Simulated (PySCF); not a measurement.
# C2H10N2O4Os (+3): ligand-field states, spin distribution

Wanted: ligand-field states, spin distribution for C2H10N2O4Os (+3).

Computed with PySCF 2.14.0 and routines of our own; the level stands in each step. Atoms count from 0.

## 1. The system as given

19 atoms, charge 3, states of the metal's open shell are computed; geometry from: model start, shaken.

## 2. Optimising the geometry at PBE0-D3(BJ)/def2-SVP

The job: settings as JSON, then the geometry in Å.

```
{"job": {"xc": "PBE0", "basis": "def2-SVP", "d3": "d3bj", "grid": 1, "maxiter": 45, "solvent": "water", "kind": "geom"}, "charge": 3, "metal": "Os", "open_shell": "d5"}
Os     0.000020     0.004480    -0.004110
N     -0.013360    -0.006820     2.025130
C      0.000900     0.020100     3.182620
H     -0.009310     0.007350     4.275350
O      0.001580    -0.013960    -1.980440
H      0.785430    -0.020160    -2.561860
H     -0.803520    -0.019340    -2.582630
N      2.036470    -0.019010     0.004070
C      3.192350    -0.002800    -0.037750
H      4.261920    -0.000730     0.001700
O     -2.002950    -0.007170    -0.014680
H     -2.567130     0.790910    -0.012110
H     -2.555490    -0.761730    -0.008750
O     -0.001680     1.981660     0.000960
H     -0.018380     2.556140     0.795380
H     -0.023210     2.567890    -0.773210
O     -0.009620    -1.949990     0.011430
H     -0.017990    -2.553880     0.783650
H     -0.002830    -2.544760    -0.776000
```

Command:

```
OMP_NUM_THREADS=1 python lf_run.py task.json out
```

This one command runs all jobs of the session in turn.

Standard output:

```text
step   0  E = -581.93381168  max force = 0.064434
step   1  E = -581.94694861  max force = 0.007499
step   2  E = -581.94788367  max force = 0.003841
step   3  E = -581.94812621  max force = 0.002124
step   4  E = -581.94823188  max force = 0.002300
step   5  E = -581.94831304  max force = 0.002686
step   6  E = -581.94872544  max force = 0.004965
step   7  E = -581.93856648  max force = 0.025360
step   8  E = -581.94820998  max force = 0.010066
step   9  E = -581.94908006  max force = 0.006423
step  10  E = -581.94958394  max force = 0.006716
step  11  E = -581.94979884  max force = 0.007924
step  12  E = -581.95068408  max force = 0.002736
step  13  E = -581.95087354  max force = 0.001193
step  14  E = -581.95094403  max force = 0.000862
step  15  E = -581.95098136  max force = 0.000720
step  16  E = -581.95104096  max force = 0.000702
step  17  E = -581.95116747  max force = 0.002067
step  18  E = -581.95131317  max force = 0.005637
step  19  E = -581.95162298  max force = 0.004399
step  20  E = -581.95325576  max force = 0.004111
step  21  E = -581.95372435  max force = 0.003795
step  22  E = -581.95398447  max force = 0.003630
step  23  E = -581.95433267  max force = 0.002435
step  24  E = -581.95454150  max force = 0.001591
step  25  E = -581.95492508  max force = 0.002218
step  26  E = -581.95493982  max force = 0.004181
step  27  E = -581.95516050  max force = 0.001474
step  28  E = -581.95531263  max force = 0.000991
step  29  E = -581.95537380  max force = 0.000751
step  30  E = -581.95536252  max force = 0.000930
step  31  E = -581.95543552  max force = 0.000627
step  32  E = -581.95544761  max force = 0.000504
step  33  E = -581.95545717  max force = 0.000474
step  34  E = -581.95546632  max force = 0.000409
optimisation converged
```

Run time: 63 min. Hardware: 1 thread of Arm Neoverse N1, shared host; peak memory 1.7 GiB.

Relaxation path: (not every step is listed) (the energy doesn't fall at every step)

```csv
step,energy from step 0 (eV),largest force component (eV/Å)
0,0.0000,3.3133
1,-0.3575,0.3856
2,-0.3829,0.1975
3,-0.3895,0.1092
4,-0.3924,0.1183
5,-0.3946,0.1381
6,-0.4058,0.2553
7,-0.1294,1.3041
8,-0.3918,0.5176
10,-0.4292,0.3454
12,-0.4591,0.1407
14,-0.4662,0.0443
16,-0.4688,0.0361
18,-0.4762,0.2899
20,-0.5291,0.2114
22,-0.5489,0.1867
24,-0.5641,0.0818
26,-0.5749,0.2150
28,-0.5851,0.0510
29,-0.5867,0.0386
30,-0.5864,0.0478
31,-0.5884,0.0322
32,-0.5887,0.0259
33,-0.5890,0.0244
34,-0.5893,0.0210
```

Distances of close pairs at the start and the end, largest changes first:

```csv
bond,before (Å),after (Å),change (Å)
Os0–O10,2.003,2.114,+0.111
Os0–O16,1.955,2.021,+0.066
Os0–N7,2.037,1.972,-0.065
Os0–O4,1.976,2.032,+0.056
Os0–N1,2.029,1.980,-0.050
Os0–O13,1.977,2.021,+0.044
O10–H12,0.935,0.973,+0.038
O4–H6,1.005,0.973,-0.032
```

The final coordinates are the input of the step that follows.

```csv
at the end point,value
point group (found at 0.08 Å tolerance),C1
"rotational constants (GHz, main isotopes)","1.193, 1.162, 0.932"
⟨S²⟩,0.754
```

## 3. Ligand-field states: state-averaged CASSCF in water

The job: settings as JSON, then the geometry in Å.

```
{"job": {"kind": "lf", "basis": {"metal": "x2c-TZVPall", "ligand": "x2c-SVPall"}, "nevpt": true, "solvent": "water"}, "charge": 3, "metal": "Os", "open_shell": "d5"}
Os     0.000000     0.000000     0.000000
N      0.003217     1.979660     0.021739
C     -0.000512     3.128374     0.031650
H     -0.003818     4.217418     0.040557
O      0.007606    -2.030558    -0.077518
H     -0.142413    -2.618541     0.682109
H     -0.099602    -2.521500    -0.910972
N      0.000672    -0.011508     1.971938
C      0.004049    -0.021352     3.120753
H      0.007070    -0.032698     4.208391
O     -0.006926    -0.116217    -2.111211
H      0.784175     0.190793    -2.587041
H     -0.758846     0.285912    -2.579844
O      2.020911     0.006026    -0.002998
H      2.546667     0.007707     0.816256
H      2.563363    -0.333055    -0.737056
O     -2.020866     0.010306    -0.010306
H     -2.547630     0.012056     0.808424
H     -2.558917    -0.341433    -0.741863
```

Method: state-averaged CASSCF of the metal d shell, SC-NEVPT2 on the averaged canonical orbitals, state-interaction spin-orbit coupling.

Standard output:

```text
basis functions 243, electrons 141, active (5e, 5o)
stage 1: DIIS on the effective Fock matrix, level shift 0.30
cycle   1  E = -17736.2387878126  dE = -1.774e+04  max|g| = 2.715e+00
cycle   2  E = -17737.7702705543  dE = -1.531e+00  max|g| = 1.671e+00
cycle   3  E = -17739.0129891821  dE = -1.243e+00  max|g| = 1.104e+00
cycle   4  E = -17741.4616119665  dE = -2.449e+00  max|g| = 2.215e-01
cycle   5  E = -17741.5727114683  dE = -1.111e-01  max|g| = 7.607e-02
cycle   6  E = -17741.5865957663  dE = -1.388e-02  max|g| = 3.609e-02
cycle   7  E = -17741.5900169554  dE = -3.421e-03  max|g| = 2.393e-02
cycle   8  E = -17741.5908889842  dE = -8.720e-04  max|g| = 1.409e-02
cycle   9  E = -17741.5911307720  dE = -2.418e-04  max|g| = 8.873e-03
cycle  10  E = -17741.5911963427  dE = -6.557e-05  max|g| = 5.322e-03
cycle  11  E = -17741.5912177743  dE = -2.143e-05  max|g| = 3.269e-03
cycle  12  E = -17741.5912260607  dE = -8.286e-06  max|g| = 1.839e-03
cycle  13  E = -17741.5912294022  dE = -3.341e-06  max|g| = 1.062e-03
cycle  14  E = -17741.5912306035  dE = -1.201e-06  max|g| = 5.378e-04
cycle  15  E = -17741.5912309604  dE = -3.569e-07  max|g| = 3.051e-04
cycle  16  E = -17741.5912310692  dE = -1.089e-07  max|g| = 1.461e-04
cycle  17  E = -17741.5912311006  dE = -3.135e-08  max|g| = 6.867e-05
cycle  18  E = -17741.5912311079  dE = -7.294e-09  max|g| = 3.300e-05
cycle  19  E = -17741.5912311097  dE = -1.819e-09  max|g| = 1.616e-05
cycle  20  E = -17741.5912311102  dE = -4.875e-10  max|g| = 7.416e-06
converged average energy = -17741.5912311102

 mult deg   label        CASSCF/cm-1   NEVPT2/cm-1
   2   1   2T2g                0.0           0.0
   2   1   2T2g             4510.0        6104.5
   2   1   2T2g             5481.9        7150.6
   4   1   4T1g            23681.0       28810.8
   4   1   4T1g            25639.4       30455.5
   4   1   4T2g            27452.4       32044.1
   4   1   4T2g            31018.3       34789.2
   2   1   2A2g            32041.5       34789.2
   4   1   4T1g            29165.8       35168.5
   2   1   2T1g            33416.1       37768.3
   2   1   2T1g            34555.5       38642.0
   2   1   2T2g            35835.3       39937.5
   2   1   2T2g            37037.9       40945.6
   4   1   4T2g            35643.8       40990.1
   2   1   2T1g            38069.4       43541.6
   2   1   2Eg             40098.6       44046.8
   2   1   2T2g            40277.4       44691.0
   2   1   2T2g            42713.1       44736.7
   2   1   2Eg             40726.6       45006.6
   2   1   2T1g            41556.9       45314.4
   2   1   2T1g            43903.8       46372.7
   2   1   2T2g            45613.3       47340.6
   2   1   2A1g            48000.1       50251.2
   6   1   6A1g            39536.1       51281.7
   2   1   2T1g            48255.4       52183.2
   2   1   2T2g            50227.1       53509.5
   2   1   2Eg             55046.1       58049.8
   2   1   2Eg             59199.8       62874.4
   4   1   4T2g            59890.5       67513.1
   4   1   4Eg             59284.0       67578.2
   4   1   4A1g            58820.4       67974.7
   4   1   4Eg             59795.5       68358.0
   4   1   4Eg             60288.9       68711.9
   4   1   4T2g            62029.9       70799.4
   4   1   4Eg             63458.8       71313.0
   4   1   4Eg             64944.9       72432.9
   2   1   2T2g            67456.9       73808.8
   2   1   2T2g            68193.2       74530.1
   2   1   2A1g            68297.6       76547.4
   2   1   2T2g            70065.7       77822.4
   2   1   2T2g            72639.5       78432.1
   2   1   2T2g            72530.1       78432.9
   2   1   2Eg             71879.6       78622.8
   4   1   4A2g            73784.5       79015.7
   4   1   4T1g            71790.5       79042.7
   2   1   2Eg             72257.8       79165.5
   2   1   2T1g            74618.3       79555.2
   2   1   2T2g            73968.6       80268.6
   2   1   2T1g            74723.4       80295.0
   4   1   4T1g            73368.0       81802.7
   2   1   2T1g            75856.8       82340.2
   2   1   2A2g            76204.4       82356.0
   2   1   2T1g            77175.9       83310.0
   4   1   4T1g            74742.5       83340.6
   2   1   2T1g            77596.9       83947.6
   2   1   2Eg             78011.2       84185.9
   2   1   2Eg             79788.9       84728.2
   2   1   2Eg             80434.8       85156.2
   2   1   2T1g            78496.1       85969.7
   2   1   2T1g            83266.6       89056.0

spin-orbit levels / cm-1
      0.00  x2  2T2g 0.77 2T2g 0.10 2T2g 0.08
   7197.63  x2  2T2g 0.53 2T2g 0.24 2T2g 0.19
   9954.31  x2  2T2g 0.63 2T2g 0.32
  28846.63  x2  4T1g 0.64 4T2g 0.11 4T1g 0.08
  30601.01  x2  4T1g 0.54 4T1g 0.23 4T2g 0.06
  30864.21  x2  4T1g 0.38 4T1g 0.36 4T2g 0.06
  32369.67  x2  4T1g 0.87 4T2g 0.03
  33378.30  x2  4T2g 0.70 4T1g 0.09 4T1g 0.08
  34299.30  x2  4T2g 0.66 4T1g 0.16 4T1g 0.04
  35748.68  x2  4T2g 0.37 4T1g 0.22 2A2g 0.15
  36669.34  x2  4T2g 0.43 4T1g 0.19 2A2g 0.17
  37356.16  x2  4T1g 0.36 4T2g 0.33 4T2g 0.08
  37629.90  x2  4T1g 0.55 4T2g 0.12 4T2g 0.07
  37966.80  x2  4T2g 0.36 2A2g 0.20 4T1g 0.20
  39140.18  x2  2T1g 0.45 2A2g 0.19 2T1g 0.12
  40165.98  x2  2T1g 0.48 2T1g 0.18 2T1g 0.06
  41376.30  x2  4T2g 0.48 2T2g 0.24 2T2g 0.16
  41875.16  x2  2T2g 0.29 2T2g 0.23 4T2g 0.20
  43973.49  x2  4T2g 0.48 2T2g 0.18 2T1g 0.06
  44174.09  x2  4T2g 0.24 2T1g 0.21 2Eg 0.14
  45407.75  x2  2T2g 0.37 2T1g 0.18 2T2g 0.09
  46089.23  x2  4T2g 0.19 2T2g 0.15 2Eg 0.13
  46925.17  x2  2Eg 0.45 2T2g 0.16 2T1g 0.09
  47271.81  x2  2T2g 0.26 2T1g 0.18 2T2g 0.15
  47827.05  x2  2T1g 0.37 2Eg 0.29 2T2g 0.13
  48355.76  x2  2Eg 0.35 2T1g 0.14 2T1g 0.10
  49732.25  x2  2T2g 0.34 2T1g 0.24 2T1g 0.10
  50023.27  x2  2T1g 0.33 2T2g 0.24 2T2g 0.16
  53314.95  x2  2A1g 0.87
  54397.92  x2  6A1g 0.93
```

Wall time 1.7 min (1 thread of Arm Neoverse N1, shared host); peak memory 1.3 GiB.

Warnings kept with the result: strongly covalent, metal-shell active space is small for this complex.

From this job:

```csv
quantity,value
spin-orbit constant ζ,3398 cm⁻¹
```

Powder susceptibility:

```csv
T (K),χT (cm³ K/mol),μ(eff)
2,0.467,1.93
5,0.468,1.93
10,0.468,1.94
20,0.469,1.94
30,0.470,1.94
50,0.473,1.94
75,0.475,1.95
100,0.478,1.96
150,0.484,1.97
200,0.489,1.98
250,0.494,1.99
300,0.500,2.00
```

Orbitals, density, ELF and potential are computed afterwards from the orbital file.

The spin density lies nearest to Os0 81 %.

## 4. Spin distribution: unrestricted DFT, spin states

Settings changed since step 3:

```diff
@@ -1,2 +1,2 @@
-{"job": {"kind": "lf", "basis": {"metal": "x2c-TZVPall", "ligand": "x2c-SVPall"}, "nevpt": true, "solvent": "water"}, "charge": 3, "metal": "Os", "open_shell": "d5"}
+{"job": {"kind": "spin", "xc": "TPSSh"}, "charge": 3, "metal": "Os", "open_shell": "d5"}
 Os     0.000000     0.000000     0.000000
```

Level: unrestricted DFT energies of the spin multiplicities at one geometry, beside CASSCF and NEVPT2 of the metal shell.

Standard output:

```text
multiplicity 6
final grid: 158728 points
cycle   1  E = -17748.9406620951  dE = -7.194e-02  |g| = 2.075e-01  |ddm| = 8.042e-01
cycle   2  E = -17748.9322564333  dE =  8.406e-03  |g| = 2.054e-01  |ddm| = 2.574e-01
cycle   3  E = -17748.9374255122  dE = -5.169e-03  |g| = 1.538e-01  |ddm| = 2.420e-01
cycle   4  E = -17748.9477382219  dE = -1.031e-02  |g| = 1.789e-02  |ddm| = 1.245e-01
cycle   5  E = -17748.9478676225  dE = -1.294e-04  |g| = 5.392e-03  |ddm| = 1.932e-02
cycle   6  E = -17748.9479074335  dE = -3.981e-05  |g| = 2.894e-03  |ddm| = 1.234e-02
cycle   7  E = -17748.9479184910  dE = -1.106e-05  |g| = 2.109e-03  |ddm| = 7.260e-03
cycle   8  E = -17748.9479236557  dE = -5.165e-06  |g| = 9.402e-04  |ddm| = 4.629e-03
cycle   9  E = -17748.9479244893  dE = -8.337e-07  |g| = 7.867e-04  |ddm| = 2.134e-03
converged SCF energy = -17748.9479244893
multiplicity 2
final grid: 158728 points
cycle   1  E = -17749.1935126634  dE = -9.203e-02  |g| = 1.914e-01  |ddm| = 7.781e-01
cycle   2  E = -17749.1886770573  dE =  4.836e-03  |g| = 1.831e-01  |ddm| = 2.369e-01
cycle   3  E = -17749.1918620815  dE = -3.185e-03  |g| = 1.403e-01  |ddm| = 2.030e-01
cycle   4  E = -17749.2004401559  dE = -8.578e-03  |g| = 1.386e-02  |ddm| = 1.028e-01
cycle   5  E = -17749.2004945119  dE = -5.436e-05  |g| = 7.636e-03  |ddm| = 1.485e-02
cycle   6  E = -17749.2005192810  dE = -2.477e-05  |g| = 2.728e-03  |ddm| = 7.139e-03
cycle   7  E = -17749.2005253175  dE = -6.037e-06  |g| = 1.255e-03  |ddm| = 4.308e-03
cycle   8  E = -17749.2005271774  dE = -1.860e-06  |g| = 6.883e-04  |ddm| = 2.622e-03
cycle   9  E = -17749.2005280776  dE = -9.002e-07  |g| = 5.861e-04  |ddm| = 2.570e-03
converged SCF energy = -17749.2005280776
```

It took 4.2 min on 1 thread of Arm Neoverse N1, shared host; peak memory 1.2 GiB.

## 5. Spin distribution: unrestricted DFT, spin states

Settings changed since step 4:

```diff
@@ -1,2 +1,2 @@
-{"job": {"kind": "spin", "xc": "TPSSh"}, "charge": 3, "metal": "Os", "open_shell": "d5"}
+{"job": {"kind": "spin", "xc": "B3LYP"}, "charge": 3, "metal": "Os", "open_shell": "d5"}
 Os     0.000000     0.000000     0.000000
```

With the program's defaults for keys left out, this is: unrestricted DFT energies of the spin multiplicities at one geometry, beside CASSCF and NEVPT2 of the metal shell.

Standard output:

```text
multiplicity 6
final grid: 158728 points
cycle   1  E = -17747.4685370185  dE = -7.866e-02  |g| = 2.459e-01  |ddm| = 8.341e-01
cycle   2  E = -17747.4641795953  dE =  4.357e-03  |g| = 2.086e-01  |ddm| = 2.527e-01
cycle   3  E = -17747.4675548151  dE = -3.375e-03  |g| = 1.366e-01  |ddm| = 2.381e-01
cycle   4  E = -17747.4756651466  dE = -8.110e-03  |g| = 1.038e-02  |ddm| = 1.117e-01
cycle   5  E = -17747.4757194594  dE = -5.431e-05  |g| = 5.853e-03  |ddm| = 1.396e-02
cycle   6  E = -17747.4757553480  dE = -3.589e-05  |g| = 2.258e-03  |ddm| = 1.333e-02
cycle   7  E = -17747.4757652134  dE = -9.865e-06  |g| = 1.204e-03  |ddm| = 6.599e-03
cycle   8  E = -17747.4757671625  dE = -1.949e-06  |g| = 1.104e-03  |ddm| = 2.971e-03
cycle   9  E = -17747.4757680302  dE = -8.677e-07  |g| = 3.890e-04  |ddm| = 1.594e-03
converged SCF energy = -17747.4757680302
multiplicity 2
final grid: 158728 points
cycle   1  E = -17747.7178172006  dE = -9.425e-02  |g| = 2.409e-01  |ddm| = 8.026e-01
cycle   2  E = -17747.7098710511  dE =  7.946e-03  |g| = 2.475e-01  |ddm| = 2.724e-01
cycle   3  E = -17747.7202180327  dE = -1.035e-02  |g| = 1.274e-01  |ddm| = 2.260e-01
cycle   4  E = -17747.7266849566  dE = -6.467e-03  |g| = 2.116e-02  |ddm| = 1.017e-01
cycle   5  E = -17747.7268568764  dE = -1.719e-04  |g| = 6.155e-03  |ddm| = 1.686e-02
cycle   6  E = -17747.7268755303  dE = -1.865e-05  |g| = 3.125e-03  |ddm| = 6.263e-03
cycle   7  E = -17747.7268831650  dE = -7.635e-06  |g| = 1.249e-03  |ddm| = 4.662e-03
cycle   8  E = -17747.7268862878  dE = -3.123e-06  |g| = 7.506e-04  |ddm| = 3.420e-03
cycle   9  E = -17747.7268879472  dE = -1.659e-06  |g| = 6.355e-04  |ddm| = 3.084e-03
cycle  10  E = -17747.7268888087  dE = -8.615e-07  |g| = 2.781e-04  |ddm| = 2.329e-03
converged SCF energy = -17747.7268888087
```

It took 3.1 min on 1 thread of Arm Neoverse N1, shared host; peak memory 1.2 GiB.

(Part 1 of 2 ends here.)
